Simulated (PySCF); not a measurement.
**doublet [SnH4]+: levels of theory compared**

We compute a comparison of 3 runs (UM06-L/def2-SVPD, UTPSS/def2-SVPD, UCCSD(T)/def2-SVPD) of doublet [SnH4]+. 

The calculation is run with PySCF 2.14.0.

6 further runs of the same task are left out: 6 set aside as unsound or not needed.

## (1) The system as given

The species is [SnH4]+ (5 atoms), meant as a doublet with charge +1. As SMILES of the parent species, `[SnH4]`. Geometry: relaxed at PBE0-D4/def2-TZVP. That shape belongs to the parent species and isn't relaxed for this state.

Bond lengths: Sn1–H2 1.704 Å, Sn1–H3 1.704 Å, Sn1–H4 1.704 Å, Sn1–H5 1.704 Å. Angles: H2–Sn1–H3 109.5°, H2–Sn1–H4 109.5°, H2–Sn1–H5 109.5°, H3–Sn1–H4 109.5°, H3–Sn1–H5 109.5°, H4–Sn1–H5 109.5°.

## (2) A single-point energy at UM06-L/def2-SVPD (core potential) (run 1)

Contents of calc.py:

```python
from pyscf import gto, dft

mol = gto.M(
    atom='''
Sn     0.000057     0.000019     0.000076
H      1.556983    -1.612843     2.311022
H     -2.954795     0.762353     1.026386
H     -0.220739    -1.841746    -2.631425
H      1.618494     2.692179    -0.706077
''',
    unit='bohr',
    spin=1,
    charge=1,
    verbose=3,
    basis='def2-svpd',
    max_memory=1860,
    ecp={'Sn': 'def2-svp'},
)

mf = dft.UKS(mol, xc='m06-l')
mf.grids.level = 5
mf.conv_tol = 1e-10
mf.kernel()
if not mf.converged:
    mf = mf.newton().run(mf.mo_coeff, mf.mo_occ)

e_tot = mf.e_tot
print('Final energy', e_tot)
```

Run with:

```sh
OMP_NUM_THREADS=1 python calc.py
```

Log:

```text
SCF not converged.
SCF energy = -216.398124242364 after 50 cycles  <S^2> = 0.75617584  2S+1 = 2.0061663
converged SCF energy = -216.3981242439  <S^2> = 0.75617584  2S+1 = 2.0061663
Final energy -216.39812424389999
```

Run time: 54 s. Hardware: 1 thread of Arm Neoverse V2, shared host; peak memory 0.57 GiB.

## (3) A single-point energy at UTPSS/def2-SVPD (core potential) (run 2)

Contents of run.py:

```python
from pyscf import gto, dft

mol = gto.Mole()
mol.atom = '''
Sn     0.000057     0.000019     0.000076
H      1.556983    -1.612843     2.311022
H     -2.954795     0.762353     1.026386
H     -0.220739    -1.841746    -2.631425
H      1.618494     2.692179    -0.706077
'''
mol.spin = 1
mol.verbose = 3
mol.charge = 1
mol.unit = 'bohr'
mol.basis = 'def2-svpd'
mol.max_memory = 1860
mol.ecp = {'Sn': 'def2-svp'}
mol.build()

calc0 = dft.UKS(mol)
calc0.xc = 'tpss'
calc0.grids.level = 5
calc0.conv_tol = 1e-10
calc0.kernel()
if not calc0.converged:
    calc0 = calc0.newton().run(calc0.mo_coeff, calc0.mo_occ)

energy = calc0.e_tot
print('E = %.10f Eh' % energy)
```

Run with:

```sh
OMP_NUM_THREADS=1 python run.py
```

Log:

```text
converged SCF energy = -216.161020449686  <S^2> = 0.75856287  2S+1 = 2.0085446
E = -216.1610204497 Eh
```

It took 53 s on 1 thread of Arm Neoverse V2, shared host; peak memory 0.39 GiB.

## (4) The energy at UCCSD(T)/def2-SVPD (core potential) (run 3)

Contents of calc.py:

```python
from pyscf import gto, cc

mol = gto.M(
    atom='''
Sn     0.000057     0.000019     0.000076
H      1.556983    -1.612843     2.311022
H     -2.954795     0.762353     1.026386
H     -0.220739    -1.841746    -2.631425
H      1.618494     2.692179    -0.706077
''',
    spin=1,
    unit='bohr',
    max_memory=1860,
    ecp={'Sn': 'def2-svp'},
    basis='def2-svpd',
    charge=1,
    verbose=3,
)

hf = mol.UHF()
hf.conv_tol = 1e-10
hf.kernel()
if not hf.converged:
    hf = hf.newton().run(hf.mo_coeff, hf.mo_occ)

mycc = cc.CCSD(hf, frozen=4)
mycc.kernel()
e_t = mycc.ccsd_t()
e_final = mycc.e_tot + e_t
print('E(%s) = %.9f' % ('CCSD(T)', e_final))
```

Run with:

```sh
OMP_NUM_THREADS=1 python calc.py
```

Log:

```text
converged SCF energy = -215.213069893773  <S^2> = 0.83115213  2S+1 = 2.0795693
E(UCCSD) = -215.3741670417514  E_corr = -0.1610971479782575
UCCSD(T) correction = -0.0049835112440566
E(CCSD(T)) = -215.379150553
```

It took 32 s on 1 thread of Arm Neoverse V2, shared host; peak memory 0.69 GiB.

## (5) All runs side by side

```
run                                level  integration grid  frozen core orbitals  energy (Eh)  HOMO energy (eV)  LUMO energy (eV)   ⟨S²⟩  wall time
  1    UM06-L/def2-SVPD (core potential)                 5                     –  -216.398124            -14.65            -14.52  0.756       54 s
  2     UTPSS/def2-SVPD (core potential)                 5                     –  -216.161020            -14.69            -14.58  0.759       53 s
  3  UCCSD(T)/def2-SVPD (core potential)                 –                     4  -215.379151            -17.44            -10.74  0.831       32 s
```

## (6) Outcome

| quantity | value |
| --- | --- |
| run 3: total energy | -215.37915 Eh |
| run 3: HOMO energy (Hartree–Fock orbitals) (highest over α and β) | -17.44 eV |
| run 3: LUMO energy (Hartree–Fock orbitals) (lowest over α and β) | -10.74 eV |
| run 3: correlation energy (4 core orbitals frozen) | -166.1 mEh |
| run 3: (T) correction | -4.98 mEh |
| run 3: ⟨S²⟩ of the reference determinant | 0.831 |
| run 3: T1 diagnostic | 0.019 |

**Reading.** Totals of different functionals can't be ranked against each other. All runs together took 2.3 min, the longest 54 s.
